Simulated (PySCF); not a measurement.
**C3H7NSi: core binding energies at several levels of theory**

How much do the core binding energies of C3H7NSi (`C[SiH](C)C#N`) depend on the level of theory, and what does each level cost?

The runs use PySCF 2.14.0, with density-fitted response routines of our own; the level of theory stands in each step. All values are computed, except where a source is named. Atoms count from 0, in the outputs and in this text.

### 1 The starting structure

12 atoms, charge 0, multiplicity 1; geometry from: GFN2-xTB. The atoms were then displaced at random by about 0.01 Å, so the start is not that level's minimum.

Bonds of the start (Å): C0–Si1 1.93, Si1–C2 1.91, Si1–C3 1.88, C3–N4 1.14, C0–H5 1.06, C0–H6 1.09, C0–H7 1.10, Si1–H8 1.45, C2–H9 1.06, C2–H10 1.10, C2–H11 1.08.

### 2 Geometry optimisation at PBE0-D3(BJ)/def2-SVP

What the job is given:

```
{"job": {"xc": "PBE0", "basis": "def2-SVP", "d3": "d3bj", "grid": 1, "shake": 0.01, "kind": "geom"}, "charge": 0, "multiplicity": 1}
C      1.532880    -0.647560     0.399200
Si     0.083340     0.219410    -0.535730
C     -1.614720    -0.530510    -0.090950
C      0.087440     2.015440     0.020450
N      0.029370     3.100180     0.353860
H      1.593740    -1.662390     0.107280
H      1.374070    -0.588040     1.471800
H      2.479210    -0.138150     0.173870
H      0.312120     0.265300    -1.966010
H     -2.410980    -0.000760    -0.559220
H     -1.783210    -0.492650     0.998070
H     -1.643570    -1.568520    -0.381640
```

Launch:

```
$ OMP_NUM_THREADS=1 python probes_run.py task.json out
```

The driver reads the jobs from task.json and runs them one after another.

What it wrote:

```text
step   0  E = -462.23825929  max force = 0.063536
step   1  E = -462.24176573  max force = 0.014101
step   2  E = -462.24412584  max force = 0.004149
step   3  E = -462.24453796  max force = 0.002396
step   4  E = -462.24464532  max force = 0.001902
step   5  E = -462.24469265  max force = 0.000719
step   6  E = -462.24470482  max force = 0.000367
optimisation converged
```

Run time: 42 s. Hardware: 1 thread of Arm Neoverse N1, shared host; peak memory 0.45 GiB.

The steps of the relaxation:

```csv
step,energy from step 0 (eV),largest force component (eV/Å)
0,0.0000,3.2672
1,-0.0954,0.7251
2,-0.1596,0.2134
3,-0.1709,0.1232
4,-0.1738,0.0978
5,-0.1751,0.0370
6,-0.1754,0.0189
```

Close pairs (by a distance rule), those that changed most:

```csv
bond,before (Å),after (Å),change (Å)
C0–Si1,1.931,1.870,-0.061
C0–H5,1.058,1.101,+0.043
Si1–H8,1.449,1.492,+0.043
Si1–C2,1.909,1.869,-0.039
C2–H9,1.065,1.100,+0.035
C3–N4,1.136,1.160,+0.024
C2–H11,1.078,1.101,+0.023
C0–H6,1.086,1.101,+0.015
```

The end geometry stands in the next job.

```csv
at the end point,value
"rotational constants (GHz, main isotopes)","5.240, 2.816, 2.065"
dipole moment (D),4.06
```

### 3 Core-electron binding energies: SCAN, X2C

What the job is given:

```
{"job": {"kind": "xps"}, "charge": 0, "multiplicity": 1}
C      1.661094    -0.157306    -0.084150
Si    -0.129467     0.185602    -0.500122
C     -1.320547    -0.944449     0.393857
C     -0.503607     1.939203     0.033115
N     -0.723476     3.022349     0.385621
H      1.931347    -1.186050    -0.369182
H      1.837670    -0.038054     0.995616
H      2.328945     0.534016    -0.619779
H     -0.358400     0.159419    -1.974126
H     -2.364892    -0.678266     0.173333
H     -1.169976    -0.882092     1.482445
H     -1.157126    -1.988291     0.082893
```

With the program's defaults for keys left out, this is: delta-SCF UKS SCAN, pcX-2 on the ionised atom, pcseg-1 elsewhere, spin-free X2C.

What it wrote:

```text
ground state, core basis on atom 0 (C), 140 functions
  cycle   1  E = -463.20617739  |g| = 5.81e-01
  cycle   2  E = -463.06233046  |g| = 9.42e-01
  cycle   3  E = -463.25664211  |g| = 3.94e-01
  cycle   4  E = -463.29342544  |g| = 4.21e-02
  cycle   5  E = -463.29382688  |g| = 1.69e-02
  cycle   6  E = -463.29391160  |g| = 2.89e-03
  cycle   7  E = -463.29391415  |g| = 1.60e-03
  cycle   8  E = -463.29391457  |g| = 3.73e-04
  E(ground) = -463.33290741 Eh
hole in C 1s of atom 0
  cycle   1  E = -452.04365645  |g| = 1.50e+00
  cycle   2  E = -451.48877876  |g| = 1.72e+00
  cycle   3  E = -452.53574895  |g| = 4.13e-01
  cycle   4  E = -452.45638342  |g| = 5.58e-01
  cycle   5  E = -452.60865293  |g| = 7.02e-02
  cycle   6  E = -452.61067134  |g| = 2.34e-02
  cycle   7  E = -452.61095040  |g| = 6.54e-03
  cycle   8  E = -452.61097573  |g| = 2.77e-03
  cycle   9  E = -452.61098089  |g| = 8.37e-04
  cycle  10  E = -452.61098066  |g| = 3.36e-04
  E(ion) = -452.64847630 Eh   <S^2> = 0.7669   hole on atom = 1.000   binding energy = 290.738 eV
ground state, core basis on atom 1 (Si), 151 functions
  cycle   1  E = -463.39147030  |g| = 2.87e-01
  cycle   2  E = -463.39121898  |g| = 5.25e-02
  cycle   3  E = -463.38851257  |g| = 1.16e-01
  cycle   4  E = -463.39155066  |g| = 2.69e-02
  cycle   5  E = -463.39169867  |g| = 3.73e-03
  cycle   6  E = -463.39170225  |g| = 4.55e-04
  E(ground) = -463.38913923 Eh
hole in Si 1s of atom 1
  cycle   1  E = -394.43921354  |g| = 4.35e+00
  cycle   2  E = -394.15401521  |g| = 2.34e+00
  cycle   3  E = -394.15634818  |g| = 1.58e+00
  cycle   4  E = -395.19925983  |g| = 7.92e-01
  cycle   5  E = -395.46431495  |g| = 2.55e-01
  cycle   6  E = -395.49697052  |g| = 3.78e-02
  cycle   7  E = -395.49767745  |g| = 1.13e-02
  cycle   8  E = -395.49774318  |g| = 4.22e-03
  cycle   9  E = -395.49775199  |g| = 1.27e-03
  cycle  10  E = -395.49775251  |g| = 3.96e-04
  E(ion) = -395.50337255 Eh   <S^2> = 0.7522   hole on atom = 1.000   binding energy = 1847.266 eV
hole in Si 2p of atom 1
  cycle   1  E = -459.09781790  |g| = 1.24e+00
  cycle   2  E = -458.66804964  |g| = 1.36e+00
  cycle   3  E = -459.03243929  |g| = 8.97e-01
  cycle   4  E = -459.39754644  |g| = 2.38e-01
  cycle   5  E = -459.42021131  |g| = 7.57e-02
  cycle   6  E = -459.42326002  |g| = 1.59e-02
  cycle   7  E = -459.42338616  |g| = 5.00e-03
  cycle   8  E = -459.42340141  |g| = 7.73e-04
  cycle   9  E = -459.42340194  |g| = 3.35e-04
  E(ion) = -459.43220004 Eh   <S^2> = 0.7517   hole on atom = 1.003   binding energy = 107.674 eV
  2p3/2 = 107.428 eV   2p1/2 = 108.053 eV
ground state, core basis on atom 3 (C), 140 functions
  cycle   1  E = -463.29807356  |g| = 6.17e-02
  cycle   2  E = -463.29789664  |g| = 3.92e-02
  cycle   3  E = -463.29740287  |g| = 6.10e-02
  cycle   4  E = -463.29822943  |g| = 1.03e-02
  cycle   5  E = -463.29825837  |g| = 7.99e-04
  cycle   6  E = -463.29825827  |g| = 3.07e-04
  E(ground) = -463.33909820 Eh
hole in C 1s of atom 3
  cycle   1  E = -452.03626114  |g| = 1.50e+00
  cycle   2  E = -448.90571793  |g| = 2.59e+00
  cycle   3  E = -452.06830476  |g| = 9.09e-01
  cycle   4  E = -452.20556891  |g| = 9.53e-01
  cycle   5  E = -452.56683478  |g| = 1.97e-01
  cycle   6  E = -452.58229591  |g| = 7.95e-02
  cycle   7  E = -452.58578580  |g| = 1.46e-02
  cycle   8  E = -452.58603978  |g| = 7.67e-03
  cycle   9  E = -452.58615154  |g| = 4.97e-03
  cycle  10  E = -452.58624899  |g| = 2.24e-03
  cycle  11  E = -452.58626816  |g| = 7.50e-04
  cycle  12  E = -452.58626918  |g| = 2.98e-04
  E(ion) = -452.62454354 Eh   <S^2> = 0.8240   hole on atom = 1.000   binding energy = 291.558 eV
ground state, core basis on atom 4 (N), 140 functions
  cycle   1  E = -463.30861122  |g| = 7.60e-02
  cycle   2  E = -463.30728106  |g| = 8.25e-02
  cycle   3  E = -463.30730748  |g| = 8.14e-02
  cycle   4  E = -463.30877617  |g| = 4.61e-03
  cycle   5  E = -463.30878388  |g| = 7.29e-04
  cycle   6  E = -463.30878316  |g| = 1.83e-04
  E(ground) = -463.34610205 Eh
hole in N 1s of atom 4
  cycle   1  E = -447.71894394  |g| = 1.84e+00
  cycle   2  E = -444.48605221  |g| = 2.75e+00
  cycle   3  E = -448.02448948  |g| = 7.72e-01
  cycle   4  E = -448.24053524  |g| = 6.50e-01
  cycle   5  E = -448.38695536  |g| = 3.04e-01
  cycle   6  E = -448.42307514  |g| = 5.46e-02
  cycle   7  E = -448.42488380  |g| = 1.70e-02
  cycle   8  E = -448.42518603  |g| = 9.44e-03
  cycle   9  E = -448.42530781  |g| = 5.29e-03
  cycle  10  E = -448.42536694  |g| = 1.73e-03
  cycle  11  E = -448.42537096  |g| = 6.36e-04
  cycle  12  E = -448.42537116  |g| = 3.19e-04
  E(ion) = -448.46214293 Eh   <S^2> = 0.8214   hole on atom = 1.000   binding energy = 405.013 eV
```

Run time: 42 s. Hardware: 1 thread of Arm Neoverse N1, shared host; peak memory 0.49 GiB.

The holes in one table. −ε is the ground-state orbital energy:

```csv
hole,stands for,environment,ΔSCF (eV; 2p as the shell's mean),−ε (eV),⟨S²⟩
C1s on C0,"C0, C2",methyl carbon bonded to Si,290.74,273.8,0.767
Si1s on Si1,Si1,"silicon bonded to 3 C, H",1847.27,1794.1,0.752
Si2p on Si1,Si1,"silicon bonded to 3 C, H",107.64,96.9,0.752
C1s on C3,C3,nitrile carbon,291.56,274.1,0.824
N1s on N4,N4,nitrile nitrogen,405.01,386.0,0.821
```

Each hole run stands for the others of its class of like atoms.

With the spin-orbit splitting: Si1 2p3/2 107.43, 2p1/2 108.05 eV. The table gives each 2p level as the mean over the whole 2p shell (two parts 2p3/2, one part 2p1/2), which differs a little from the single hole in the log.

### 4 Core-electron binding energies: B3LYP, X2C

Same as in step 3 but for these lines:

```diff
@@ -1,2 +1,2 @@
-{"job": {"kind": "xps"}, "charge": 0, "multiplicity": 1}
+{"job": {"kind": "xps", "xc": "B3LYP"}, "charge": 0, "multiplicity": 1}
 C      1.661094    -0.157306    -0.084150
```

Method: delta-SCF UKS B3LYP, pcX-2 on the ionised atom, pcseg-1 elsewhere, spin-free X2C.

What it wrote:

```text
ground state, core basis on atom 0 (C), 140 functions
  cycle   1  E = -463.35066687  |g| = 5.17e-01
  cycle   2  E = -463.23433154  |g| = 8.75e-01
  cycle   3  E = -463.40414688  |g| = 2.62e-01
  cycle   4  E = -463.41936708  |g| = 3.77e-02
  cycle   5  E = -463.41968631  |g| = 1.04e-02
  cycle   6  E = -463.41972072  |g| = 9.50e-04
  cycle   7  E = -463.41971999  |g| = 3.38e-04
  E(ground) = -463.41973613 Eh
hole in C 1s of atom 0
  cycle   1  E = -452.17314967  |g| = 1.51e+00
  cycle   2  E = -451.74330788  |g| = 1.66e+00
  cycle   3  E = -452.69526359  |g| = 2.98e-01
  cycle   4  E = -452.68306735  |g| = 3.30e-01
  cycle   5  E = -452.73210195  |g| = 3.94e-02
  cycle   6  E = -452.73276567  |g| = 1.21e-02
  cycle   7  E = -452.73284489  |g| = 2.45e-03
  cycle   8  E = -452.73284952  |g| = 1.13e-03
  cycle   9  E = -452.73284907  |g| = 4.10e-04
  E(ion) = -452.73278292 Eh   <S^2> = 0.7595   hole on atom = 1.000   binding energy = 290.807 eV
ground state, core basis on atom 1 (Si), 151 functions
  cycle   1  E = -463.48955046  |g| = 1.65e-01
  cycle   2  E = -463.48954217  |g| = 4.28e-02
  cycle   3  E = -463.48906257  |g| = 5.76e-02
  cycle   4  E = -463.48969482  |g| = 2.13e-02
  cycle   5  E = -463.48978621  |g| = 1.29e-03
  cycle   6  E = -463.48978619  |g| = 2.13e-04
  E(ground) = -463.48978227 Eh
hole in Si 1s of atom 1
  cycle   1  E = -394.57573108  |g| = 4.39e+00
  cycle   2  E = -394.69232684  |g| = 2.12e+00
  cycle   3  E = -394.94861660  |g| = 1.20e+00
  cycle   4  E = -395.42993258  |g| = 6.99e-01
  cycle   5  E = -395.63866581  |g| = 1.65e-01
  cycle   6  E = -395.65191961  |g| = 2.36e-02
  cycle   7  E = -395.65219808  |g| = 7.42e-03
  cycle   8  E = -395.65222773  |g| = 1.45e-03
  cycle   9  E = -395.65222901  |g| = 4.82e-04
  E(ion) = -395.65226263 Eh   <S^2> = 0.7517   hole on atom = 1.000   binding energy = 1845.953 eV
hole in Si 2p of atom 1
  cycle   1  E = -459.20402214  |g| = 1.23e+00
  cycle   2  E = -459.03069819  |g| = 1.16e+00
  cycle   3  E = -459.33739414  |g| = 6.55e-01
  cycle   4  E = -459.51866515  |g| = 1.75e-01
  cycle   5  E = -459.53128103  |g| = 4.57e-02
  cycle   6  E = -459.53235621  |g| = 8.43e-03
  cycle   7  E = -459.53239726  |g| = 1.36e-03
  cycle   8  E = -459.53239894  |g| = 4.78e-04
  E(ion) = -459.53241180 Eh   <S^2> = 0.7519   hole on atom = 1.002   binding energy = 107.686 eV
  2p3/2 = 107.431 eV   2p1/2 = 108.052 eV
ground state, core basis on atom 3 (C), 140 functions
  cycle   1  E = -463.42454339  |g| = 4.82e-02
  cycle   2  E = -463.42396609  |g| = 5.77e-02
  cycle   3  E = -463.42443891  |g| = 3.60e-02
  cycle   4  E = -463.42471341  |g| = 4.46e-03
  cycle   5  E = -463.42471979  |g| = 5.86e-04
  cycle   6  E = -463.42471894  |g| = 1.14e-04
  E(ground) = -463.42456826 Eh
hole in C 1s of atom 3
  cycle   1  E = -452.16557743  |g| = 1.50e+00
  cycle   2  E = -451.09863971  |g| = 2.01e+00
  cycle   3  E = -452.53032498  |g| = 6.46e-01
  cycle   4  E = -452.64141605  |g| = 3.68e-01
  cycle   5  E = -452.69675747  |g| = 1.13e-01
  cycle   6  E = -452.70383484  |g| = 2.70e-02
  cycle   7  E = -452.70428025  |g| = 6.36e-03
  cycle   8  E = -452.70436626  |g| = 3.83e-03
  cycle   9  E = -452.70442095  |g| = 1.79e-03
  cycle  10  E = -452.70443394  |g| = 6.21e-04
  cycle  11  E = -452.70443449  |g| = 1.67e-04
  E(ion) = -452.70423387 Eh   <S^2> = 0.7830   hole on atom = 1.000   binding energy = 291.715 eV
ground state, core basis on atom 4 (N), 140 functions
  cycle   1  E = -463.43271427  |g| = 6.02e-02
  cycle   2  E = -463.43139316  |g| = 8.53e-02
  cycle   3  E = -463.43263145  |g| = 3.77e-02
  cycle   4  E = -463.43293591  |g| = 1.30e-03
  cycle   5  E = -463.43293732  |g| = 2.02e-04
  E(ground) = -463.43265949 Eh
hole in N 1s of atom 4
  cycle   1  E = -447.85053258  |g| = 1.85e+00
  cycle   2  E = -445.85749766  |g| = 2.56e+00
  cycle   3  E = -448.35782743  |g| = 5.45e-01
  cycle   4  E = -448.46260538  |g| = 3.82e-01
  cycle   5  E = -448.53401756  |g| = 1.69e-01
  cycle   6  E = -448.54484795  |g| = 3.19e-02
  cycle   7  E = -448.54535672  |g| = 1.05e-02
  cycle   8  E = -448.54543249  |g| = 3.45e-03
  cycle   9  E = -448.54544952  |g| = 1.69e-03
  cycle  10  E = -448.54545925  |g| = 4.26e-04
  E(ion) = -448.54515423 Eh   <S^2> = 0.7780   hole on atom = 1.000   binding energy = 405.110 eV
```

Wall time 45 s (1 thread of Arm Neoverse N1, shared host); peak memory 0.57 GiB.

Binding energies by hole, beside the orbital energy of the ground state; the difference holds orbital relaxation and, for a density functional, its self-interaction error:

```csv
hole,stands for,environment,ΔSCF (eV; 2p as the shell's mean),−ε (eV),⟨S²⟩
C1s on C0,"C0, C2",methyl carbon bonded to Si,290.81,277.1,0.760
Si1s on Si1,Si1,"silicon bonded to 3 C, H",1845.95,1803.6,0.752
Si2p on Si1,Si1,"silicon bonded to 3 C, H",107.64,99.5,0.752
C1s on C3,C3,nitrile carbon,291.72,277.5,0.783
N1s on N4,N4,nitrile nitrogen,405.11,389.9,0.778
```

Each hole run stands for the others of its class of like atoms.

With the spin-orbit splitting: Si1 2p3/2 107.43, 2p1/2 108.05 eV. The table gives each 2p level as the mean over the whole 2p shell (two parts 2p3/2, one part 2p1/2), which differs a little from the single hole in the log.

### 5 Core-electron binding energies: PBE0, X2C

Same as in step 4 but for these lines:

```diff
@@ -1,2 +1,2 @@
-{"job": {"kind": "xps", "xc": "B3LYP"}, "charge": 0, "multiplicity": 1}
+{"job": {"kind": "xps", "xc": "PBE0"}, "charge": 0, "multiplicity": 1}
 C      1.661094    -0.157306    -0.084150
```

Method: delta-SCF UKS PBE0, pcX-2 on the ionised atom, pcseg-1 elsewhere, spin-free X2C.

What it wrote:

```text
ground state, core basis on atom 0 (C), 140 functions
  cycle   1  E = -462.99928897  |g| = 4.53e-01
  cycle   2  E = -462.92051787  |g| = 7.46e-01
  cycle   3  E = -463.04344583  |g| = 2.03e-01
  cycle   4  E = -463.05250786  |g| = 3.37e-02
  cycle   5  E = -463.05276587  |g| = 7.57e-03
  cycle   6  E = -463.05278187  |g| = 6.89e-04
  cycle   7  E = -463.05278298  |g| = 2.42e-04
  E(ground) = -463.05284731 Eh
hole in C 1s of atom 0
  cycle   1  E = -451.82593720  |g| = 1.51e+00
  cycle   2  E = -451.52517366  |g| = 1.55e+00
  cycle   3  E = -452.35337122  |g| = 2.75e-01
  cycle   4  E = -452.35217432  |g| = 2.71e-01
  cycle   5  E = -452.38495304  |g| = 3.37e-02
  cycle   6  E = -452.38545033  |g| = 9.74e-03
  cycle   7  E = -452.38550343  |g| = 2.32e-03
  cycle   8  E = -452.38550839  |g| = 1.09e-03
  cycle   9  E = -452.38550969  |g| = 4.11e-04
  E(ion) = -452.38549737 Eh   <S^2> = 0.7625   hole on atom = 1.000   binding energy = 290.273 eV
ground state, core basis on atom 1 (Si), 151 functions
  cycle   1  E = -463.12217634  |g| = 2.09e-01
  cycle   2  E = -463.12216082  |g| = 3.45e-02
  cycle   3  E = -463.12172697  |g| = 5.34e-02
  cycle   4  E = -463.12230460  |g| = 1.56e-02
  cycle   5  E = -463.12235406  |g| = 1.49e-03
  cycle   6  E = -463.12235329  |g| = 2.03e-04
  E(ground) = -463.12235231 Eh
hole in Si 1s of atom 1
  cycle   1  E = -394.23980189  |g| = 4.39e+00
  cycle   2  E = -394.51278928  |g| = 1.97e+00
  cycle   3  E = -394.77799731  |g| = 1.05e+00
  cycle   4  E = -395.14894980  |g| = 6.08e-01
  cycle   5  E = -395.30710552  |g| = 1.31e-01
  cycle   6  E = -395.31562514  |g| = 1.72e-02
  cycle   7  E = -395.31577262  |g| = 5.23e-03
  cycle   8  E = -395.31578704  |g| = 1.05e-03
  cycle   9  E = -395.31578793  |g| = 3.71e-04
  E(ion) = -395.31583676 Eh   <S^2> = 0.7518   hole on atom = 1.000   binding energy = 1845.109 eV
hole in Si 2p of atom 1
  cycle   1  E = -458.85004486  |g| = 1.23e+00
  cycle   2  E = -458.75424906  |g| = 1.07e+00
  cycle   3  E = -459.02159953  |g| = 5.85e-01
  cycle   4  E = -459.16679141  |g| = 1.54e-01
  cycle   5  E = -459.17655606  |g| = 3.79e-02
  cycle   6  E = -459.17730121  |g| = 6.26e-03
  cycle   7  E = -459.17732495  |g| = 1.07e-03
  cycle   8  E = -459.17732552  |g| = 4.41e-04
  E(ion) = -459.17735138 Eh   <S^2> = 0.7523   hole on atom = 1.002   binding energy = 107.349 eV
  2p3/2 = 107.096 eV   2p1/2 = 107.714 eV
ground state, core basis on atom 3 (C), 140 functions
  cycle   1  E = -463.05801989  |g| = 6.13e-02
  cycle   2  E = -463.05769890  |g| = 4.46e-02
  cycle   3  E = -463.05757587  |g| = 5.11e-02
  cycle   4  E = -463.05814114  |g| = 3.74e-03
  cycle   5  E = -463.05814452  |g| = 4.41e-04
  E(ground) = -463.05806058 Eh
hole in C 1s of atom 3
  cycle   1  E = -451.81830489  |g| = 1.51e+00
  cycle   2  E = -450.99549223  |g| = 1.88e+00
  cycle   3  E = -452.13649405  |g| = 7.42e-01
  cycle   4  E = -452.31641361  |g| = 2.94e-01
  cycle   5  E = -452.35483564  |g| = 7.08e-02
  cycle   6  E = -452.35781721  |g| = 1.99e-02
  cycle   7  E = -452.35813816  |g| = 6.95e-03
  cycle   8  E = -452.35827926  |g| = 4.54e-03
  cycle   9  E = -452.35838087  |g| = 1.77e-03
  cycle  10  E = -452.35839382  |g| = 6.06e-04
  cycle  11  E = -452.35839333  |g| = 1.19e-04
  E(ion) = -452.35824777 Eh   <S^2> = 0.8010   hole on atom = 1.000   binding energy = 291.157 eV
ground state, core basis on atom 4 (N), 140 functions
  cycle   1  E = -463.06610963  |g| = 7.76e-02
  cycle   2  E = -463.06500232  |g| = 7.90e-02
  cycle   3  E = -463.06563605  |g| = 5.73e-02
  cycle   4  E = -463.06633756  |g| = 8.09e-04
  cycle   5  E = -463.06633801  |g| = 2.03e-04
  E(ground) = -463.06613412 Eh
hole in N 1s of atom 4
  cycle   1  E = -447.50102230  |g| = 1.85e+00
  cycle   2  E = -446.07875792  |g| = 2.33e+00
  cycle   3  E = -448.05200531  |g| = 5.09e-01
  cycle   4  E = -448.16166027  |g| = 2.44e-01
  cycle   5  E = -448.19372513  |g| = 9.78e-02
  cycle   6  E = -448.19762122  |g| = 2.37e-02
  cycle   7  E = -448.19792296  |g| = 1.02e-02
  cycle   8  E = -448.19801788  |g| = 4.04e-03
  cycle   9  E = -448.19805333  |g| = 2.18e-03
  cycle  10  E = -448.19806716  |g| = 4.16e-04
  E(ion) = -448.19784417 Eh   <S^2> = 0.7883   hole on atom = 1.000   binding energy = 404.587 eV
```

It took 44 s on 1 thread of Arm Neoverse N1, shared host; peak memory 0.55 GiB.

The holes in one table. −ε is the ground-state orbital energy:

```csv
hole,stands for,environment,ΔSCF (eV; 2p as the shell's mean),−ε (eV),⟨S²⟩
C1s on C0,"C0, C2",methyl carbon bonded to Si,290.27,278.5,0.763
Si1s on Si1,Si1,"silicon bonded to 3 C, H",1845.11,1807.3,0.752
Si2p on Si1,Si1,"silicon bonded to 3 C, H",107.30,100.2,0.752
C1s on C3,C3,nitrile carbon,291.16,278.9,0.801
N1s on N4,N4,nitrile nitrogen,404.59,391.7,0.788
```

Each hole run stands for the others of its class of like atoms.

With the spin-orbit splitting: Si1 2p3/2 107.10, 2p1/2 107.71 eV. The table gives each 2p level as the mean over the whole 2p shell (two parts 2p3/2, one part 2p1/2), which differs a little from the single hole in the log.

(Continued in part 2 of 3.)
